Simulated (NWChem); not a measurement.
System: C$_{5}$H$_{8}$; SMILES C=C/C=C/C

Input file for NWChem:

```
start job
memory heap 200 mb stack 900 mb global 1100 mb
geometry units angstroms noautosym nocenter noautoz
  C     -0.254717     2.531107     0.000000
  C      0.394499     1.357788     0.000000
  C     -0.249875     0.055671     0.000000
  C      0.411055    -1.114311     0.000000
  C     -0.219741    -2.463938     0.000000
  H     -1.348452     2.575899     0.000000
  H      0.282527     3.482300     0.000000
  H      1.491651     1.355637     0.000000
  H     -1.347742     0.048607     0.000000
  H      1.509000    -1.086358     0.000000
  H      0.090092    -3.049542     0.882478
  H     -1.317902    -2.401867     0.000000
  H      0.090092    -3.049542    -0.882478
end
basis spherical
  C library 6-31g*
  H library 6-31g*
end
dft
  xc b3lyp
  iterations 150
end
property
  shielding 12 1 2 3 4 5 6 7 8 9 10 11 12
end
task dft property
```

The geometry was optimised at PBE0/def2-SVP. No frequency run checked for a minimum. B3LYP is NWChem's, with the RPA form of VWN correlation.

GIAO values for the isolated, static molecule; σ is the absolute isotropic shielding, δ = σ(reference) − σ with the isolated reference molecule computed at the same levels (13C: tetramethylsilane, 1H: tetramethylsilane).

Atoms are numbered as in the input.

Task: Predict the main results of this run. (B3LYP/6-31G* (spherical d), GIAO.) Quantities: δ C2 (ppm); δ C3 (ppm); δ C4 (ppm); δ C5 (ppm); δ H7 (ppm); δ H8 (ppm); δ H11 (rotor mean) (ppm).

Result: 
```
Item                      Result
------------------------  ------
δ C2 (ppm)                 129.5
δ C3 (ppm)                 125.6
δ C4 (ppm)                 124.5
δ C5 (ppm)                  19.5
δ H7 (ppm)                  4.85
δ H8 (ppm)                  6.11
δ H11 (rotor mean) (ppm)    1.72
```
